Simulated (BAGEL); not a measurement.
# C5HN (penta-2,4-diynenitrile): HF/STO-3G (density fitting with qzvpp-jkfit)

What is the electronic atomisation energy of C5HN (penta-2,4-diynenitrile) at HF/STO-3G (density fitting with qzvpp-jkfit)? 

Program for the calculation: BAGEL 1.2.2.

15 further runs of the same task are left out: 9 that didn't finish, 6 set aside as unsound or not needed.

**1. The molecule**

C5HN has 7 atoms, charge 0, and is taken as a singlet. As SMILES, `C#CC#CC#N`. The shape is that of a GFN2-xTB optimisation.

Bond lengths: C1–C2 1.207 Å, C2–C3 1.350 Å, C3–C4 1.216 Å, C4–C5 1.355 Å, C5–N6 1.151 Å, C1–H7 1.049 Å. Angles: C1–C2–C3 179.4°, C2–C3–C4 179.8°, C3–C4–C5 179.4°, C4–C5–N6 179.8°, C2–C1–H7 179.6°.

**2. The energy at HF/STO-3G (density fitting with qzvpp-jkfit)**

Input file input.json:

```json
{ "bagel": [

{
  "title": "molecule",
  "basis": "sto-3g",
  "df_basis": "qzvpp-jkfit",
  "angstrom": true,
  "geometry": [
    { "atom": "C", "xyz": [       1.512020,      -1.180560,      -1.689380 ] },
    { "atom": "C", "xyz": [       0.789280,      -0.627800,      -0.896910 ] },
    { "atom": "C", "xyz": [      -0.008070,      -0.005770,      -0.003000 ] },
    { "atom": "C", "xyz": [      -0.724000,       0.554310,       0.805470 ] },
    { "atom": "C", "xyz": [      -1.515250,       1.191580,       1.702190 ] },
    { "atom": "N", "xyz": [      -2.188220,       1.729710,       2.464810 ] },
    { "atom": "H", "xyz": [       2.134240,      -1.661470,      -2.383180 ] }
  ]
},

{
  "title": "hf"
},

{
  "title": "print",
  "file": "orbitals.molden",
  "orbitals": true
}

]}
```

Started as:

```sh
$ BAGEL_NUM_THREADS=1 BAGEL input.json > input.out
```

The program printed:

```text
* using 1 threads per process

  ===============================================================
  ===============================================================

  *** Geometry ***

  { "atom" : "C", "xyz" : [      2.857304,     -2.230935,     -3.192466 ] },
  { "atom" : "C", "xyz" : [      1.491523,     -1.186370,     -1.694914 ] },
  { "atom" : "C", "xyz" : [     -0.015250,     -0.010904,     -0.005669 ] },
  { "atom" : "C", "xyz" : [     -1.368162,      1.047494,      1.522118 ] },
  { "atom" : "C", "xyz" : [     -2.863408,      2.251760,      3.216673 ] },
  { "atom" : "N", "xyz" : [     -4.135137,      3.268678,      4.657816 ] },
  { "atom" : "H", "xyz" : [      4.033129,     -3.139723,     -4.503558 ] },

  Number of auxiliary basis functions:      470

  Since a DF basis is specified, we compute 2- and 3-index integrals:
    o Being stored without compression. Storage requirement is 0.004 GB

  Number of basis functions:       31
  Number of electrons      :       38

    * METHOD: MOLECULE                             0.10

  *** RHF ***

  === Nuclear Repulsion ===
   144.5996590452

      * DIIS with orbital gradients will be used.

  === RHF iteration (sto-3g) ===
      0       -240.99393958          0.02275325           0.01
      1       -241.05293199          0.02056998           0.01
      2       -241.13852582          0.00209019           0.01
[... 10 lines of this table left out ...]
     13       -241.14084782          0.00000001           0.01
    * SCF iteration converged.

    * Permanent dipole moment:
           (   -0.842997,     0.665924,     0.949034) a.u.

    * METHOD: HF                                   0.20

    * METHOD: PRINT                                0.00

  ===============================================================
```

It took 0.58 s on 1 thread of Intel Xeon 6975P-C (Granite Rapids), shared host; peak memory 0.08 GiB.

**3. The C atom at the same level**

Input file input.json:

```json
{ "bagel": [

{
  "title": "molecule",
  "basis": "sto-3g",
  "df_basis": "qzvpp-jkfit",
  "angstrom": true,
  "geometry": [
    { "atom": "C", "xyz": [    0.000000,    0.000000,    0.000000 ] }
  ]
},
{
  "title": "uhf",
  "nopen": 2
},
{
  "title": "print",
  "file": "orbitals.molden",
  "orbitals": true
}

]}
```

Run the same way, it converges to -37.19852 Eh (log not shown).

**4. The H atom, same level**

Input file input.json:

```json
{ "bagel" : [

{
  "title" : "molecule",
  "basis" : "sto-3g",
  "df_basis" : "qzvpp-jkfit",
  "angstrom" : true,
  "geometry" : [
    { "atom" : "H", "xyz" : [       0.000000,       0.000000,       0.000000 ] }
  ]
},

{ "title" : "uhf", "nopen" : 1 },

{ "title" : "print", "file" : "orbitals.molden", "orbitals" : true }

]}
```

Run the same way, it converges to -0.46658 Eh (log not shown).

**5. The N atom, same level**

Input file input.json:

```json
{ "bagel" : [

{
  "title" : "molecule",
  "basis" : "sto-3g",
  "df_basis" : "qzvpp-jkfit",
  "angstrom" : true,
  "geometry" : [
    { "atom" : "N", "xyz" : [       0.000000,       0.000000,       0.000000 ] }
  ]
},

{ "title" : "uhf", "nopen" : 3 },

{ "title" : "print", "file" : "orbitals.molden", "orbitals" : true }

]}
```

Run the same way, it converges to -53.71912 Eh (log not shown).

**6. Results**

At HF/STO-3G (density fitting with qzvpp-jkfit):

| quantity | value |
| --- | --- |
| molecule: total energy | -241.14085 Eh |
| molecule: dipole moment | 3.64 D |
| molecule: HOMO energy | -8.58 eV |
| molecule: LUMO energy | 5.02 eV |
| molecule: HOMO–LUMO gap | 13.60 eV |
| C atom: total energy | -37.19852 Eh |
| C atom: dipole moment | 0.00 D |
| C atom: ⟨S²⟩ | 2.000 |
| H atom: total energy | -0.46658 Eh |
| H atom: dipole moment | 0.00 D |
| H atom: ⟨S²⟩ | 0.750 |
| N atom: total energy | -53.71912 Eh |
| N atom: dipole moment | 0.00 D |
| N atom: ⟨S²⟩ | 3.750 |
| electronic atomisation energy | 26.192 eV |

Taking the molecule apart into free atoms costs 26.19 eV (604 kcal/mol), before zero-point energy and without spin-orbit coupling. Hartree–Fock lacks the correlation of the bonding pairs, which as a rule makes this value much too low; in minimal bases other errors can mask that. In a minimal basis such a difference can be off by several eV, whatever the method.
